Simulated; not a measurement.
# IrPt3: a trial structure relaxed, part 2 of 4

The task: take a trial cell of IrPt3 to zero force and stress.

DFT PBE, scalar-relativistic, plane waves, PAW.

### 3 Rough relaxation on the coarse mesh

Input file input.yaml:

```yaml
crystal:
  lattice:
    - [2.9183278, -3.57264621, 0.0]
    - [2.9183278, 3.57264621, 0.0]
    - [0.0, 0.0, 3.53888433]
  atoms:
    - { symbol: Ir, position: [0.5, 0.5, 0.0] }
    - { symbol: Pt, position: [0.0, 0.5, 0.5] }
    - { symbol: Pt, position: [0.5, 0.0, 0.5] }
    - { symbol: Pt, position: [0.0, 0.0, 0.5] }
basis:
  ecutwfc: 420
kpoints:
  mp_grid: { grid: [4, 4, 6] }
hamiltonian:
  xc: pbe
scf:
  occupations: { method: gaussian, width: 0.1 }
  lower_state_search: "off"
output:
  forces: true
  stress: true
  eigenvalues: true
relax:
  adjacent_minimum: "off"
  f_tol: 0.04
  max_steps: 70
  cell: { stress_tol: 0.4 }
```

Launch:

```sh
dft run input.yaml --threads 1 --pin off --max-ram 2560MiB --backend cpu --events-out ev --progress --plain --runs-dir out
```

Standard output:

```text
Warning: RAYON_NUM_THREADS=1 ignored (pool sized by the plan → 1); use --threads N
Engine: dft, aarch64-unknown-linux-gnu
Pseudopotentials: kind: paw
Pseudopotential: Ir, paw, valence charge 17, recommended cutoff 420 eV (normal), Ir.paw
Pseudopotential: Pt, paw, valence charge 18, recommended cutoff 420 eV (normal), Pt.paw
Functional definition: PBE
  parameter kappa = 0.804
  parameter beta = 0.06672455060314922
  exchange = pbe_x(kappa = kappa, mu = beta*pi^2/3)
  correlation = pbe_c(beta = beta)
Crystal: 4 atoms, lattice volume = 73.794 Å³
Basis set: ecut = 420 eV, 1449 PW (Γ), exchange–correlation on 64×64×48 points (8 copies of the dense FFT grid, shifted against one another)
Bands: 43, of which v1, the nominal top of the filled ones, is band 36 counted from 1 (35 counted from 0)
Symmetry: 8 space group operations
Space group: Cmmm (ITA 65), of the structure as read, at distance tolerance 4.2e-5 Å
k-points: 28 of 96
Non-local potential: Ir, projectors of the file, l = 0: 3, l = 1: 2, l = 2: 2, l = 3: 1
Non-local potential: Pt, projectors of the file, l = 0: 3, l = 1: 2, l = 2: 2, l = 3: 1
PAW form: soft (Blöchl's): semilocal exchange-correlation on the pseudo side does not see the compensation charge
PAW one-centre angular grid: Ir, 590 points (default); XC on 64 Gauss nodes
PAW one-centre angular grid: Pt, 590 points (default); XC on 64 Gauss nodes
Initial density: superposition of atomic densities (neutral atoms: chi_scale 0, normalization atom), corrected by the library's trained network
Initial wavefunctions: pseudopotential atomic-orbital guess
Functional: x = pbe(κ = 0.804, μ = 0.2195149727645171), c = pbe(β = 0.06672455060314922)
SCF iter   1: F=—  HF=-49498.576651 eV  |F-HF|=—  |Δ(HF+E_count)|=         —  Δρ=2.70e-2  dr2=1.10e0  ethr=1.77e-3  ⟨swp⟩=5.2  Hψ=4271  notcnv=0  defer=2
preconditioner: auto → Kerker (q_TF=auto, 2.711 Å⁻¹)  [metal: Δε(μ)=0.028 eV  Ē_g=7.252 eV  σ=0.100 eV  W_gap=0.16  n_scr=22 (ndim 8)  ℏωp=27.0 eV  f_vac=0.000  D(μ)=5.61/eV (n_scr^D=58)]
SCF iter   2: F=—  HF=-49498.510869 eV  |F-HF|=—  |Δ(HF+E_count)|=   6.58e-2  Δρ=1.36e-2  dr2=2.72e-1  ethr=1.55e-3  ⟨swp⟩=1.0  Hψ=1428  notcnv=0  defer=3
SCF iter   3: F=—  HF=-49498.486302 eV  |F-HF|=—  |Δ(HF+E_count)|=   2.46e-2  Δρ=2.07e-3  dr2=6.25e-3  ethr=3.83e-4  ⟨swp⟩=1.0  Hψ=1152  notcnv=0  defer=3
SCF iter   4: F=—  HF=-49498.485666 eV  |F-HF|=—  |Δ(HF+E_count)|=   6.37e-4  Δρ=6.36e-4  dr2=6.27e-4  ethr=8.80e-6  ⟨swp⟩=1.0  Hψ=1152  notcnv=0  defer=3
SCF iter   5: F=—  HF=-49498.485570 eV  |F-HF|=—  |Δ(HF+E_count)|=   9.52e-5  Δρ=1.60e-4  dr2=3.75e-5  ethr=8.83e-7  ⟨swp⟩=2.1  Hψ=1528  notcnv=0  defer=3
SCF iter   6: F=—  HF=-49498.485492 eV  |F-HF|=—  |Δ(HF+E_count)|=   7.88e-5  Δρ=5.90e-5  dr2=4.20e-6  ethr=5.29e-8  ⟨swp⟩=2.1  Hψ=1480  notcnv=0  defer=6
SCF iter   7: F=—  HF=-49498.485491 eV  |F-HF|=—  |Δ(HF+E_count)|=   3.88e-7  Δρ=1.99e-5  dr2=3.97e-7  ethr=5.92e-9  ⟨swp⟩=2.1  Hψ=1488  notcnv=0  defer=7
SCF iter   8: F=-49498.485491 eV  HF=-49498.485491 eV  |F-HF|=6.83e-9  |Δ(HF+E_count)|=   5.36e-8  Δρ=6.20e-6  dr2=2.85e-8  ethr=1.41e-10  ⟨swp⟩=8.5  Hψ=4489  notcnv=0
SCF 1 converged in 8 iterations: F = -49498.485491 eV  dr2 = 2.85e-8
relax step   1: F+E_penalty+E_count = -49498.48549122 eV  Δ(F+E_penalty+E_count) = +0.000e0 eV  max|allowed force component| = 4.228e-28 eV/Å  Δτ_max = 0.0000 Å  P = +13.949 GPa  Ω = 73.794 Å³  (8 SCF iters, dr2 threshold 1.00e-7 eV, accepted)
Crystal: 4 atoms, lattice volume = 76.233 Å³
Basis set: ecut = 420 eV, 1479 PW (Γ), exchange–correlation on 64×64×48 points (8 copies of the dense FFT grid, shifted against one another)
Initial density: handed on by an earlier stage of this run
Initial wavefunctions: those handed on with the density
iter 1 solved again at ethr=1.84e-3 eV; its pass at ethr=3.10e-3 eV (dr2=1.30e0 eV) is discarded
SCF iter   1: F=—  HF=-49499.596781 eV  |F-HF|=—  |Δ(HF+E_count)|=         —  Δρ=2.79e-2  dr2=1.31e0  ethr=1.84e-3  ⟨swp⟩=1.0  Hψ=5604  notcnv=0
preconditioner: auto → Kerker (q_TF=auto, 2.696 Å⁻¹)  [metal: Δε(μ)=0.021 eV  Ē_g=6.868 eV  σ=0.100 eV  W_gap=0.12  n_scr=26 (ndim 8)  ℏωp=26.6 eV  f_vac=0.000  D(μ)=10.38/eV (n_scr^D=164)]
SCF iter   2: F=—  HF=-49499.549459 eV  |F-HF|=—  |Δ(HF+E_count)|=   4.73e-2  Δρ=1.28e-2  dr2=3.35e-1  ethr=1.84e-3  ⟨swp⟩=1.0  Hψ=1204  notcnv=0
SCF iter   3: F=—  HF=-49499.532697 eV  |F-HF|=—  |Δ(HF+E_count)|=   1.68e-2  Δρ=2.57e-3  dr2=1.45e-2  ethr=4.72e-4  ⟨swp⟩=1.0  Hψ=1204  notcnv=0
SCF iter   4: F=—  HF=-49499.531755 eV  |F-HF|=—  |Δ(HF+E_count)|=   9.42e-4  Δρ=5.77e-4  dr2=5.11e-4  ethr=2.04e-5  ⟨swp⟩=1.0  Hψ=1276  notcnv=0  defer=1
SCF iter   5: F=—  HF=-49499.531696 eV  |F-HF|=—  |Δ(HF+E_count)|=   5.93e-5  Δρ=1.63e-4  dr2=3.64e-5  ethr=7.20e-7  ⟨swp⟩=1.1  Hψ=1195  notcnv=0  defer=1
SCF iter   6: F=—  HF=-49499.531624 eV  |F-HF|=—  |Δ(HF+E_count)|=   7.26e-5  Δρ=6.26e-5  dr2=4.62e-6  ethr=5.13e-8  ⟨swp⟩=2.1  Hψ=1574  notcnv=0  defer=1
SCF iter   7: F=-49499.531623 eV  HF=-49499.531624 eV  |F-HF|=9.80e-8  |Δ(HF+E_count)|=   6.92e-8  Δρ=2.20e-5  dr2=3.39e-7  ethr=5.63e-10  ⟨swp⟩=4.0  Hψ=4465  notcnv=0
SCF 2 converged in 7 iterations: F = -49499.531623 eV  dr2 = 3.39e-7
relax step   2: F+E_penalty+E_count = -49499.53162340 eV  Δ(F+E_penalty+E_count) = -1.046e0 eV  max|allowed force component| = 1.735e-29 eV/Å  Δτ_max = 0.0000 Å  P = -2.011 GPa  Ω = 76.233 Å³  energy of the carried Pulay correction = -1.512e-3 eV  (7 SCF iters, dr2 threshold 4.00e-7 eV, accepted)
Crystal: 4 atoms, lattice volume = 73.781 Å³
Basis set: ecut = 420 eV, 1427 PW (Γ), exchange–correlation on 64×64×48 points (8 copies of the dense FFT grid, shifted against one another)
iter 1 solved again at ethr=7.49e-5 eV; its pass at ethr=3.10e-3 eV (dr2=5.31e-2 eV) is discarded
SCF iter   1: F=—  HF=-49500.260612 eV  |F-HF|=—  |Δ(HF+E_count)|=         —  Δρ=1.41e-2  dr2=5.05e-2  ethr=7.49e-5  ⟨swp⟩=1.8  Hψ=5579  notcnv=0
preconditioner: auto → Kerker (q_TF=auto, 2.711 Å⁻¹)  [metal: Δε(μ)=0.014 eV  Ē_g=6.989 eV  σ=0.100 eV  W_gap=0.08  n_scr=30 (ndim 8)  ℏωp=27.0 eV  f_vac=0.000  D(μ)=9.27/eV (n_scr^D=148)]
SCF iter   2: F=—  HF=-49500.253315 eV  |F-HF|=—  |Δ(HF+E_count)|=   7.30e-3  Δρ=6.97e-3  dr2=1.23e-2  ethr=7.12e-5  ⟨swp⟩=1.0  Hψ=1204  notcnv=0
SCF iter   3: F=—  HF=-49500.251459 eV  |F-HF|=—  |Δ(HF+E_count)|=   1.86e-3  Δρ=8.04e-4  dr2=3.41e-4  ethr=1.73e-5  ⟨swp⟩=2.2  Hψ=1910  notcnv=0
SCF iter   4: F=—  HF=-49500.251419 eV  |F-HF|=—  |Δ(HF+E_count)|=   4.02e-5  Δρ=1.99e-4  dr2=3.22e-5  ethr=4.80e-7  ⟨swp⟩=1.1  Hψ=1234  notcnv=0
SCF iter   5: F=—  HF=-49500.251421 eV  |F-HF|=—  |Δ(HF+E_count)|=   1.92e-6  Δρ=5.95e-5  dr2=3.34e-6  ethr=4.54e-8  ⟨swp⟩=2.4  Hψ=1665  notcnv=0
SCF iter   6: F=-49500.251421 eV  HF=-49500.251421 eV  |F-HF|=8.73e-11  |Δ(HF+E_count)|=   3.17e-7  Δρ=2.06e-5  dr2=3.06e-7  ethr=5.63e-10  ⟨swp⟩=5.1  Hψ=4480  notcnv=0
SCF 3 converged in 6 iterations: F = -49500.251421 eV  dr2 = 3.06e-7
relax step   3: F+E_penalty+E_count = -49500.25142139 eV  Δ(F+E_penalty+E_count) = -7.198e-1 eV  max|allowed force component| = 6.360e-30 eV/Å  Δτ_max = 0.0000 Å  P = -3.678 GPa  Ω = 73.781 Å³  energy of the carried Pulay correction = -8.375e-4 eV  (6 SCF iters, dr2 threshold 4.00e-7 eV, accepted)
[... from here on, the SCF cycles and remarks between the steps are left out ...]
relax step   4: F+E_penalty+E_count = -49501.09732177 eV  Δ(F+E_penalty+E_count) = -8.459e-1 eV  max|allowed force component| = 5.995e-29 eV/Å  Δτ_max = 0.0000 Å  P = -4.328 GPa  Ω = 71.031 Å³  energy of the carried Pulay correction = +2.960e-5 eV  (6 SCF iters, dr2 threshold 4.00e-7 eV, accepted)
relax step   5: F+E_penalty+E_count = -49501.94610833 eV  Δ(F+E_penalty+E_count) = -8.488e-1 eV  max|allowed force component| = 2.526e-29 eV/Å  Δτ_max = 0.0000 Å  P = -3.769 GPa  Ω = 68.265 Å³  energy of the carried Pulay correction = +9.613e-4 eV  (6 SCF iters, dr2 threshold 4.00e-7 eV, accepted)
relax step   6: F+E_penalty+E_count = -49502.51109171 eV  Δ(F+E_penalty+E_count) = -5.650e-1 eV  max|allowed force component| = 1.578e-28 eV/Å  Δτ_max = 0.0000 Å  P = +1.667 GPa  Ω = 65.231 Å³  energy of the carried Pulay correction = +2.074e-3 eV  (6 SCF iters, dr2 threshold 4.00e-7 eV, accepted)
relax step   7: F+E_penalty+E_count = -49502.78378676 eV  Δ(F+E_penalty+E_count) = -2.727e-1 eV  max|allowed force component| = 1.104e-29 eV/Å  Δτ_max = 0.0000 Å  P = +3.238 GPa  Ω = 63.696 Å³  energy of the carried Pulay correction = +2.442e-3 eV  (6 SCF iters, dr2 threshold 4.00e-7 eV, accepted)
relax step   8: F+E_penalty+E_count = -49503.03136767 eV  Δ(F+E_penalty+E_count) = -2.476e-1 eV  max|allowed force component| = 1.267e-29 eV/Å  Δτ_max = 0.0000 Å  P = -0.670 GPa  Ω = 63.596 Å³  energy of the carried Pulay correction = +2.256e-3 eV  (6 SCF iters, dr2 threshold 4.00e-7 eV, accepted)
relax step   9: F+E_penalty+E_count = -49503.00096417 eV  Δ(F+E_penalty+E_count) = +3.040e-2 eV  max|allowed force component| = 1.104e-29 eV/Å  Δτ_max = 0.0000 Å  P = +2.867 GPa  Ω = 62.210 Å³  energy of the carried Pulay correction = +2.728e-3 eV  (6 SCF iters, dr2 threshold 4.00e-7 eV, rejected (line search))
relax step  10: F+E_penalty+E_count = -49503.05446934 eV  Δ(F+E_penalty+E_count) = -2.310e-2 eV  max|allowed force component| = 2.524e-29 eV/Å  Δτ_max = 0.0000 Å  P = +0.880 GPa  Ω = 63.042 Å³  energy of the carried Pulay correction = +2.484e-3 eV  (8 SCF iters, accepted)
relax step  11: F+E_penalty+E_count = -49503.05485846 eV  Δ(F+E_penalty+E_count) = -3.891e-4 eV  max|allowed force component| = 3.476e-29 eV/Å  Δτ_max = 0.0000 Å  P = -0.223 GPa  Ω = 63.269 Å³  energy of the carried Pulay correction = +2.357e-3 eV  (6 SCF iters, dr2 threshold 4.00e-7 eV, accepted)
relax step  12: F+E_penalty+E_count = -49503.05497578 eV  Δ(F+E_penalty+E_count) = -1.173e-4 eV  max|allowed force component| = 1.893e-29 eV/Å  Δτ_max = 0.0000 Å  P = +0.016 GPa  Ω = 63.228 Å³  energy of the carried Pulay correction = +2.384e-3 eV  (6 SCF iters, dr2 threshold 4.00e-7 eV, accepted)
relax step  13: F+E_penalty+E_count = -49503.17133724 eV  Δ(F+E_penalty+E_count) = -1.164e-1 eV  max|allowed force component| = 1.341e-29 eV/Å  Δτ_max = 0.0000 Å  P = +2.844 GPa  Ω = 63.228 Å³  stress off target by 8.17e0 GPa  SCF on the basis re-selected at this cell (its energy is not comparable with the rows above)  (6 SCF iters)
relax step  14: F+E_penalty+E_count = -49503.20609719 eV  Δ(F+E_penalty+E_count) = -3.476e-2 eV  max|allowed force component| = 2.288e-29 eV/Å  Δτ_max = 0.0000 Å  P = +0.639 GPa  Ω = 63.697 Å³  energy of the carried Pulay correction = -2.811e-4 eV  (6 SCF iters, dr2 threshold 4.00e-7 eV, accepted)
relax step  15: F+E_penalty+E_count = -49503.21082442 eV  Δ(F+E_penalty+E_count) = -4.727e-3 eV  max|allowed force component| = 1.578e-28 eV/Å  Δτ_max = 0.0000 Å  P = -0.038 GPa  Ω = 63.857 Å³  energy of the carried Pulay correction = -3.872e-4 eV  (6 SCF iters, dr2 threshold 4.00e-7 eV, accepted)
iter 1 solved again at ethr=5.27e-8 eV; its pass at ethr=3.10e-3 eV (dr2=3.74e-5 eV) is discarded
SCF iter   1: F=—  HF=-49503.211037 eV  |F-HF|=—  |Δ(HF+E_count)|=         —  Δρ=1.50e-4  dr2=8.41e-7  ethr=5.27e-8  ⟨swp⟩=3.0  Hψ=6882  notcnv=0
preconditioner: auto → Kerker (q_TF=auto, 2.777 Å⁻¹)  [metal: Δε(μ)=0.001 eV  Ē_g=7.863 eV  σ=0.100 eV  W_gap=0.00  n_scr=32 (ndim 8)  ℏωp=29.0 eV  f_vac=0.000  D(μ)=8.96/eV (n_scr^D=142)]
SCF iter   2: F=—  HF=-49503.211058 eV  |F-HF|=—  |Δ(HF+E_count)|=   2.10e-5  Δρ=7.53e-5  dr2=1.87e-7  ethr=1.18e-9  ⟨swp⟩=2.1  Hψ=1601  notcnv=0
SCF iter   3: F=—  HF=-49503.211065 eV  |F-HF|=—  |Δ(HF+E_count)|=   6.96e-6  Δρ=7.17e-6  dr2=5.61e-9  ethr=2.64e-10  ⟨swp⟩=2.4  Hψ=1930  notcnv=0
iter 4 did not close the SCF: its close was put off for the readings that it lacked (scf_convergence_deferred on its scf_iter line)
SCF iter   4: F=-49503.211065 eV  HF=-49503.211065 eV  |F-HF|=5.82e-11  |Δ(HF+E_count)|=   4.60e-8  Δρ=7.01e-7  dr2=1.99e-10  ethr=7.91e-12  ⟨swp⟩=2.4  Hψ=1895  notcnv=0
iter 5 did not close the SCF: its close was put off for the readings that it lacked (scf_convergence_deferred on its scf_iter line)
SCF iter   5: F=-49503.211065 eV  HF=-49503.211065 eV  |F-HF|=0.00e0  |Δ(HF+E_count)|=    0.00e0  Δρ=2.15e-7  dr2=3.04e-11  ethr=1.00e-12  ⟨swp⟩=1.0  Hψ=1204  notcnv=0
SCF iter   6: F=-49503.211065 eV  HF=-49503.211065 eV  |F-HF|=0.00e0  |Δ(HF+E_count)|=  1.46e-11  Δρ=5.45e-8  dr2=3.44e-12  ethr=1.00e-12  ⟨swp⟩=1.1  Hψ=2523  notcnv=0
SCF 16 converged in 6 iterations: F = -49503.211065 eV  dr2 = 3.44e-12
relax step  16: F+E_penalty+E_count = -49503.21106460 eV  Δ(F+E_penalty+E_count) = -2.402e-4 eV  max|allowed force component| = 7.568e-29 eV/Å  Δτ_max = 0.0000 Å  P = -0.045 GPa  Ω = 63.857 Å³  stress off target by 1.66e-1 GPa  SCF on the basis re-selected at this cell (its energy is not comparable with the rows above)  (6 SCF iters)
basis re-selected at this cell: Δ(F+E_penalty+E_count) = -2.402e-4 eV, ΔP = -0.006 GPa vs the last step (what re-selecting the basis moved, of the pressure what is left beyond the Pulay correction that the steps carried, after the strain that the cell walked since its last selection, with what the two solves' SCF thresholds leave and, on support functions, any second-order correction that the steps lacked; it is no measure of the basis error at this ecutwfc). This SCF's stress stands 1.66e-1 GPa from its target on what of the cell is left free (relax.cell.stress_tol is 4.00e-1 GPa) and its largest allowed force component is 7.57e-29 eV/Å (relax.f_tol is 4.00e-2 eV/Å): within both
SCF converged after 6 iterations
Free energy (F): -49503.211065 eV
Harris-Foulkes:  -49503.211065 eV  (|F-HF|=0.00e0)
Internal energy: -49503.166242 eV  (E = F + TS)
E sigma→0 (E₀):  -49503.188654 eV
Entropy (-TS):   -0.044822 eV (-11.206 meV/atom)
Fermi energy:    21.728122 eV
--- Per-component energies (eV) ---
  E_band       = -602.456133
  E_kinetic    = 2534.119373
  E_local      = -5915.396017  (includes V_loc(G=0)·N_el)
  E_nonlocal   = 672.070144
  E_hartree    = 2205.756634
  E_xc         = -1051.926646
  E_vxc        = -1206.684415  (∫ρ·V_xc dr)
  E_paw        = -37585.595638  (= ΣΔE_a)
  E_vpaw       = -1098.079165  (= ΣTr[D̂ρ^β])
  E_aug_tail   = 0.000657  (compensation charges beyond the density's cutoff)
  E_ewald      = -10362.194750
  E_smearing   = -0.044822  (= −TS)
  E_closure    = -0.000000  (closes the sum)
  Σ components = -49503.211065   (vs F -49503.211065, Δ=0.00e0)
--- Forces (eV/Å), atoms counted from 1 ---
  atom   1  Ir     0.00000000     0.00000000     0.00000000
  atom   2  Pt    -0.00000000     0.00000000     0.00000000
  atom   3  Pt     0.00000000     0.00000000     0.00000000
  atom   4  Pt     0.00000000     0.00000000     0.00000000
  max |Σ_I F_I| component: 1.01e-28 eV/Å
--- Stress (GPa, compression-positive) ---
        0.019305      -0.000000      -0.000000
       -0.000000      -0.166492       0.000000
       -0.000000       0.000000       0.012458
  P = ⅓ Tr σ = -0.0449 GPa (-0.449 kbar)
--- Band table (eV; the first three rows and the last of 28) ---
  k-point 0: bands = ["-76.6190", "-76.5810", "-76.5790", "-70.4554", "-31.2550", "-31.0625", "-31.0620", "-30.7601", "-30.6413", "-30.6400", "-30.5472", "-30.4879", "-30.4857", "-27.3167", "-27.3151", "-27.0519", "12.1034", "14.5161", "15.1168", "15.1204", "15.6080", "16.8407", "16.8474", "18.1489", "18.9358", "18.9641", "18.9795", "19.0780", "19.0795", "21.3113", "21.6172", "21.6222", "21.6563", "21.6623", "21.8880", "22.2670", "22.2670", "22.3745", "22.3773", "22.9123", "27.2227", "28.3081", "28.3232"]
  k-point 1: bands = ["-76.6149", "-76.5770", "-76.5750", "-70.4495", "-31.2456", "-31.0530", "-31.0526", "-30.7532", "-30.6347", "-30.6335", "-30.6329", "-30.5699", "-30.5677", "-27.3076", "-27.3060", "-27.1626", "12.7880", "14.8730", "15.4995", "15.5032", "16.3320", "17.5237", "17.6433", "17.6520", "18.2511", "18.2524", "18.9665", "19.2215", "19.2344", "19.6359", "19.6364", "20.7322", "21.3215", "21.3270", "22.0690", "22.0693", "22.9426", "23.5643", "24.9682", "24.9749", "26.8034", "28.3308", "28.3463"]
  k-point 2: bands = ["-76.6067", "-76.5690", "-76.5669", "-70.4377", "-31.2269", "-31.0341", "-31.0337", "-30.8017", "-30.7393", "-30.7315", "-30.7293", "-30.6216", "-30.6204", "-27.3798", "-27.2892", "-27.2876", "14.1838", "15.7042", "15.9630", "16.1929", "16.1984", "16.9535", "16.9568", "17.8940", "18.2084", "18.2098", "18.9913", "19.0015", "19.7529", "20.4081", "20.4165", "20.4874", "20.4935", "21.2864", "21.9253", "21.9270", "23.0038", "25.7574", "26.4683", "28.3357", "28.3446", "28.3463", "28.4848"]
  k-point 27: bands = ["-76.5889", "-76.5787", "-76.5629", "-70.4318", "-31.0989", "-30.9006", "-30.8839", "-30.8674", "-30.8607", "-30.8533", "-30.8371", "-30.8095", "-30.6366", "-27.4832", "-27.2792", "-27.2760", "15.2398", "15.4397", "16.1865", "16.4834", "16.5950", "17.0101", "17.3091", "17.3749", "18.0384", "18.3908", "18.6918", "18.7131", "19.8684", "19.9573", "20.2322", "21.4674", "21.8301", "21.9052", "22.6300", "23.1856", "23.2153", "24.1971", "26.3580", "26.5219", "26.6943", "27.3266", "30.2122"]
--- Relaxed structure (14 steps of the walk, 13 accepted, 2 SCFs on fresh bases) ---
  F+E_penalty+E_count = -49503.21106460 eV   max|allowed force component| = 7.568e-29 eV/Å   (the final SCF, on the basis selected at the relaxed cell)
  cell:  # Å, volume = 63.8565 Å³
    - [2.612765312337796, -4.530254645395324, 3.380454987781681e-32]
    - [2.612765312337796, 4.530254645395324, 1.6580062181707855e-32]
    - [3.1522739473176974e-32, -8.530857243773626e-33, 2.6974420342592857]
  atoms:
    - { symbol: Ir, position: [0.49999999999999994, 0.49999999999999994, -1.8630882389462385e-33] }
    - { symbol: Pt, position: [-3.486995178246373e-33, 0.49999999999999994, 0.5] }
    - { symbol: Pt, position: [0.49999999999999994, -2.545452383025731e-33, 0.5] }
    - { symbol: Pt, position: [-2.337401149496781e-34, 4.927509600883993e-35, 0.5] }
```

Wall time 68 s (1 thread of Arm Neoverse V1, shared host); peak memory 0.38 GiB.

Step by step:

| step | energy from step 1 (eV/cell) | largest force component (eV/Å) | pressure (GPa) | volume (Å³) |
| --- | --- | --- | --- | --- |
| 1 | 0.0000 | 0.0000 | 13.95 | 73.79 |
| 2 | -1.0461 | 0.0000 | -2.01 | 76.23 |
| 3 | -1.7659 | 0.0000 | -3.68 | 73.78 |
| 4 | -2.6118 | 0.0000 | -4.33 | 71.03 |
| 5 | -3.4606 | 0.0000 | -3.77 | 68.26 |
| 6 | -4.0256 | 0.0000 | 1.67 | 65.23 |
| 7 | -4.2983 | 0.0000 | 3.24 | 63.70 |
| 8 | -4.5459 | 0.0000 | -0.67 | 63.60 |
| 9 | -4.5155 | 0.0000 | 2.87 | 62.21 |
| 10 | -4.5690 | 0.0000 | 0.88 | 63.04 |
| 11 | -4.5694 | 0.0000 | -0.22 | 63.27 |
| 12 | -4.5695 | 0.0000 | 0.02 | 63.23 |
| 13 | -4.6858 | 0.0000 | 2.84 | 63.23 |
| 14 | -4.7206 | 0.0000 | 0.64 | 63.70 |
| 15 | -4.7253 | 0.0000 | -0.04 | 63.86 |
| 16 | -4.7256 | 0.0000 | -0.04 | 63.86 |

Step 1 is the start. Steps 13, 16 each repeat the geometry before them on a plane-wave basis chosen anew, so the energy can jump there without any move. Step 9 was tried and not accepted.

Lengths and angles in the start's conventional setting:

|  | before | after | change |
| --- | --- | --- | --- |
| a (Å) | 5.837 | 5.226 | -10.5 % |
| b (Å) | 7.145 | 9.061 | +26.8 % |
| c (Å) | 3.539 | 2.697 | -23.8 % |
| volume (Å³/atom) | 18.45 | 15.96 | -13.5 % |
| shortest distance (Å) | 2.307 | 2.613 | +13.3 % |
| space group (0.01 Å) | Cmmm | P6/mmm | changed |

Forces and stress were held to the start's 8 operations: a distortion of lower symmetry was not tested.

### 4 Spin check on a coarse mesh

Input file input.yaml:

```yaml
crystal:
  lattice:
    - [5.2276147215, 0.0, 0.0]
    - [-2.6138073607, 4.52724715, 0.0]
    - [0.0, 0.0, 2.6974420343]
  atoms:
    - { symbol: Ir, position: [0.0, 0.0, 0.0], spin: 1.0 }
    - { symbol: Pt, position: [0.0, 0.5, 0.5] }
    - { symbol: Pt, position: [0.5, 0.5, 0.5] }
    - { symbol: Pt, position: [0.5, 0.0, 0.5] }
basis:
  ecutwfc: 420
kpoints:
  mp_grid: { grid: [6, 6, 6] }
hamiltonian:
  xc: pbe
scf:
  occupations: { method: gaussian, width: 0.1 }
  lower_state_search: "off"
output:
  forces: true
  stress: true
  eigenvalues: true
  populations: true
magnetization:
  spin_polarized: true
```

Launch:

```sh
dft run input.yaml --threads 1 --pin off --max-ram 2560MiB --backend cpu --events-out ev --progress --plain --runs-dir out
```

Standard output, shortened:

```text
[...]
SCF converged after 16 iterations
Magnetization: -0.0000 μB (35.5000 up, 35.5000 down)
Absolute magnetization: 0.0000 μB (∫|ρ↑−ρ↓|, with the PAW one-centre terms)
Spin contamination: 0.0000 ħ² per cell (⟨S²⟩ above its minimum at these occupations)
[...]
       -0.789100       0.000000       0.000000
        0.000000      -0.789100       0.000000
        0.000000       0.000000      -0.272723
  P = ⅓ Tr σ = -0.6170 GPa (-6.170 kbar)
--- Band table (eV; the first three rows and the last of 56) ---
[...]
--- Löwdin populations: 4 sites ---
  site symbol       q [e]    m [muB]
     0     Ir     16.8190    -0.0000
     1     Pt     17.8599    -0.0000
     2     Pt     17.8599    -0.0000
     3     Pt     17.8599    -0.0000
  spilling = 0.008470 (of n_electrons = 71.000000)
```

It took 16 s on 1 thread of Arm Neoverse V1, shared host; peak memory 0.41 GiB.

Per atom:

```csv
atom,Löwdin electrons
Ir1,16.82
Pt2,17.86
Pt3,17.86
Pt4,17.86
```

The Löwdin counts miss 0.60 of the 71 electrons, which the atomic orbitals do not span, so they are no charges.

The same cell is solved with trial moments on Ir. The largest site moment that stays is 0.00 μB and the cell's total 0.00 μB. The workflow keeps spin only above 0.25 μB on a site, so the next run goes without spin.

[end of part 2 of 4]
